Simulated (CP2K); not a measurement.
# PM6 run of CH7BClNSi (SMILES CB(N)[SiH2]Cl)

Aim: the energy difference between two shapes of CH7BClNSi at PM6, from 2 runs. 

The calculation is run with CP2K 2026.2.

1 further run of the same task is left out (set aside as unsound or not needed).

**1. Starting point**

The species is CH7BClNSi (12 atoms), meant as a singlet with charge 0. As SMILES, `CB(N)[SiH2]Cl`. The shape comes from a force field and isn't a relaxed structure. This is one conformer, not always the lowest.

Bond lengths: C1–B2 1.527 Å, B2–N3 1.524 Å, B2–Si4 2.010 Å, Si4–Cl5 2.074 Å, C1–H6 1.104 Å, C1–H7 1.158 Å, C1–H8 1.098 Å, N3–H9 1.036 Å, N3–H10 1.079 Å, Si4–H11 1.509 Å, Si4–H12 1.421 Å. Some angles: C1–B2–N3 118.9°, C1–B2–Si4 120.8°, N3–B2–Si4 120.3°, B2–Si4–Cl5 107.5°, B2–C1–H6 114.2°, B2–C1–H7 109.6°, B2–C1–H8 111.7°, B2–N3–H9 104.4°, B2–N3–H10 104.7°, B2–Si4–H11 105.4°.

**2. The energy at PM6**

job.inp reads:

```
&FORCE_EVAL
    METHOD Quickstep
    &DFT
        # Quickstep
        &QS
            METHOD PM6
            EPS_DEFAULT 1.0E-10
            &SE
                &COULOMB
                    CUTOFF [angstrom] 50
                    RC_RANGE [angstrom] 0
                &END COULOMB
                &EXCHANGE
                    CUTOFF [angstrom] 50
                    RC_RANGE [angstrom] 0
                &END EXCHANGE
            &END SE
        &END QS
        # isolated system
        &POISSON
            PERIODIC NONE
            POISSON_SOLVER ANALYTIC
        &END POISSON
        # SCF settings
        &SCF
            SCF_GUESS ATOMIC
            EPS_SCF 1.0E-06
            MAX_SCF 150
            ADDED_MOS 2
            &DIAGONALIZATION
                ALGORITHM STANDARD
            &END DIAGONALIZATION
            &MIXING
                METHOD DIRECT_P_MIXING
                ALPHA 0.4
            &END MIXING
        &END SCF
        # extra output
        &PRINT
            &MOMENTS
                PERIODIC F
                REFERENCE COM
                MAX_MOMENT 1
            &END MOMENTS
            &MO ON
                ENERGIES T
                OCCUPATION_NUMBERS T
                NDIGITS 6
                &EACH
                    QS_SCF 0
                &END EACH
                ADD_LAST NUMERIC
            &END MO
            &HIRSHFELD OFF
            &END HIRSHFELD
        &END PRINT
    &END DFT
    # atoms, cell and kinds
    &SUBSYS
        # box in angstrom
        &CELL
            ABC 16.9 16.7 16.1
            PERIODIC NONE
        &END CELL
        &COORD
            UNIT bohr
            C     -3.0065543     0.5552015     0.1508001
            B     -0.3730319    -0.4932185    -0.3856931
            N     -0.0901399    -2.6463725    -2.2767420
            Si     2.6813324     0.9250209     1.3721301
            Cl     2.9082885     4.7277168     0.4512666
            H     -3.5759287     0.4522115     2.1559885
            H     -3.0717498     2.6786868    -0.3705753
            H     -4.4478484    -0.3443081    -1.0414281
            H      1.2570458    -2.0074561    -3.5464490
            H      0.8314795    -4.1341538    -1.2302117
            H      2.1607129     0.6198302     4.1587203
            H      4.8717139    -0.4374716     0.6262552
        &END COORD
        &TOPOLOGY
            &CENTER_COORDINATES
            &END CENTER_COORDINATES
        &END TOPOLOGY
    &END SUBSYS
&END FORCE_EVAL

&GLOBAL
    PROJECT_NAME job
    RUN_TYPE ENERGY
    PRINT_LEVEL MEDIUM
&END GLOBAL
```

The run is started by

```sh
$ OMP_NUM_THREADS=1 cp2k.psmp job.inp > job.out
```

What it wrote:

```text
CP2K| version string:                                       CP2K version 2026.2
[...]
 GLOBAL| Method name                                                        CP2K
[...]
 GLOBAL| Run type                                                         ENERGY
[...]
                             - Atoms:                                         12
[...]
                             - Spherical basis functions:                     37
[...]
 Number of electrons:                                                         30
[...]
     1 P_Mix/Diag. 0.40E+00    0.0     0.81834432       -22.0005263056 -2.20E+01
[...]
    19 DIIS/Diag.  0.17E-06    0.0     0.00000052       -28.6606211299 -1.07E-11
  *** SCF run converged in    19 steps ***
  Core-core repulsion energy [eV]:                           1845.41816747292137
  Core Hamiltonian energy [eV]:                             -1225.40420681396995
  Two-electron integral energy [eV]:                        -2799.81824758348966
  Electronic energy [eV]:                                   -2625.31333060571478
  Total energy [eV]:                                         -779.89516313279353
  Atomic reference energy [eV]:                               779.72405588512447
  Heat of formation [kcal/mol]:                                -3.94582718188459
[...]
 SE_DIPOLE| Moment [Debye]         -1.14415469       0.82051159      -1.05892308
 SE_DIPOLE| Derivative [a.u.]       0.00000000       0.00000000       0.00000000
 ENERGY| Total FORCE_EVAL ( QS ) energy [hartree]            -28.660621129891048
[...]
```

It took 1 s on 1 thread of Intel Xeon 6975P-C (Granite Rapids), shared host; peak memory 0.19 GiB.

**3. The distorted shape**

mol.inp reads:

```
&GLOBAL
  PROJECT mol
  RUN_TYPE ENERGY
  PRINT_LEVEL MEDIUM
&END GLOBAL

&FORCE_EVAL
  METHOD QS
  &DFT
    CHARGE 0
    MULTIPLICITY 1
    &QS
      METHOD PM6
      EPS_DEFAULT 1.0E-10
      &SE
        &COULOMB
          CUTOFF [angstrom] 50
          RC_RANGE [angstrom] 0
        &END COULOMB
        &EXCHANGE
          CUTOFF [angstrom] 50
          RC_RANGE [angstrom] 0
        &END EXCHANGE
      &END SE
    &END QS
    ! isolated system
    &POISSON
      PERIODIC NONE
      POISSON_SOLVER ANALYTIC
    &END POISSON
    &SCF
      SCF_GUESS ATOMIC
      EPS_SCF 1.0E-06
      MAX_SCF 150
      ADDED_MOS 2
      &DIAGONALIZATION
        ALGORITHM STANDARD
      &END DIAGONALIZATION
      &MIXING
        METHOD DIRECT_P_MIXING
        ALPHA 0.4
      &END MIXING
    &END SCF
    &PRINT
      &MOMENTS
        PERIODIC F
        REFERENCE COM
        MAX_MOMENT 1
      &END MOMENTS
      &MO ON
        ENERGIES T
        OCCUPATION_NUMBERS T
        NDIGITS 6
        &EACH
          QS_SCF 0
        &END EACH
        ADD_LAST NUMERIC
      &END MO
      &HIRSHFELD OFF
      &END HIRSHFELD
    &END PRINT
  &END DFT
  ! atoms, cell and kinds
  &SUBSYS
    &CELL
      ABC [angstrom] 16.9 16.7 16.1
      PERIODIC NONE
    &END CELL
    &COORD
      UNIT bohr
      C     -3.0296354     0.5818788     0.1287414
      B     -0.3837656    -0.4931373    -0.3849750
      N     -0.0578426    -2.6534986    -2.2911380
      Si     2.7122823     0.8987519     1.3043324
      Cl     2.8924791     4.7120604     0.4806386
      H     -3.5831740     0.4144491     2.1917951
      H     -3.1320075     2.6604188    -0.4020392
      H     -4.4130850    -0.3534449    -1.0073884
      H      1.2346885    -2.0922878    -3.5967875
      H      0.7920768    -4.1620349    -1.2776646
      H      2.1550210     0.5935063     4.0943298
      H      4.9275043    -0.4761354     0.6043798
    &END COORD
    &TOPOLOGY
      &CENTER_COORDINATES
      &END CENTER_COORDINATES
    &END TOPOLOGY
  &END SUBSYS
&END FORCE_EVAL
```

The run is started by

```sh
$ OMP_NUM_THREADS=1 cp2k.psmp -i mol.inp -o mol.out
```

What it wrote:

```text
CP2K| version string:                                       CP2K version 2026.2
[...]
 GLOBAL| Method name                                                        CP2K
[...]
 GLOBAL| Run type                                                         ENERGY
[...]
                             - Atoms:                                         12
[...]
                             - Spherical basis functions:                     37
[...]
 Number of electrons:                                                         30
[...]
     1 P_Mix/Diag. 0.40E+00    0.0     0.82318593       -21.9802716192 -2.20E+01
[...]
    19 DIIS/Diag.  0.24E-06    0.0     0.00000096       -28.6612418674 -2.48E-11
  *** SCF run converged in    19 steps ***
  Core-core repulsion energy [eV]:                           1844.99548026839443
  Core Hamiltonian energy [eV]:                             -1226.27347345253270
  Two-electron integral energy [eV]:                        -2797.26812215254131
  Electronic energy [eV]:                                   -2624.90753452880335
  Total energy [eV]:                                         -779.91205426040892
  Atomic reference energy [eV]:                               779.72405588512447
  Heat of formation [kcal/mol]:                                -4.33534586905562
[...]
 SE_DIPOLE| Moment [Debye]         -1.12259666       0.95796520      -0.97185891
 SE_DIPOLE| Derivative [a.u.]       0.00000000       0.00000000       0.00000000
 ENERGY| Total FORCE_EVAL ( QS ) energy [hartree]            -28.661241867436203
[...]
```

It took 0.95 s on 1 thread of Intel Xeon 6975P-C (Granite Rapids), shared host; peak memory 0.18 GiB.

**4. Outcome**

At PM6:

```
                              quantity          value
             first shape: total energy   -28.66062 Eh
            first shape: dipole moment         1.76 D
              first shape: HOMO energy       -8.35 eV
              first shape: LUMO energy       -1.17 eV
            first shape: HOMO–LUMO gap        7.18 eV
        first shape: heat of formation  -3.9 kcal/mol
         distorted shape: total energy   -28.66124 Eh
        distorted shape: dipole moment         1.77 D
          distorted shape: HOMO energy       -8.28 eV
          distorted shape: LUMO energy       -1.18 eV
        distorted shape: HOMO–LUMO gap        7.10 eV
    distorted shape: heat of formation  -4.3 kcal/mol
energy change with the atoms displaced      -0.017 eV
```

In words: With the atoms displaced the energy falls by 0.02 eV (0.4 kcal/mol). The first shape isn't relaxed at this level, so the change isn't measured from a minimum.
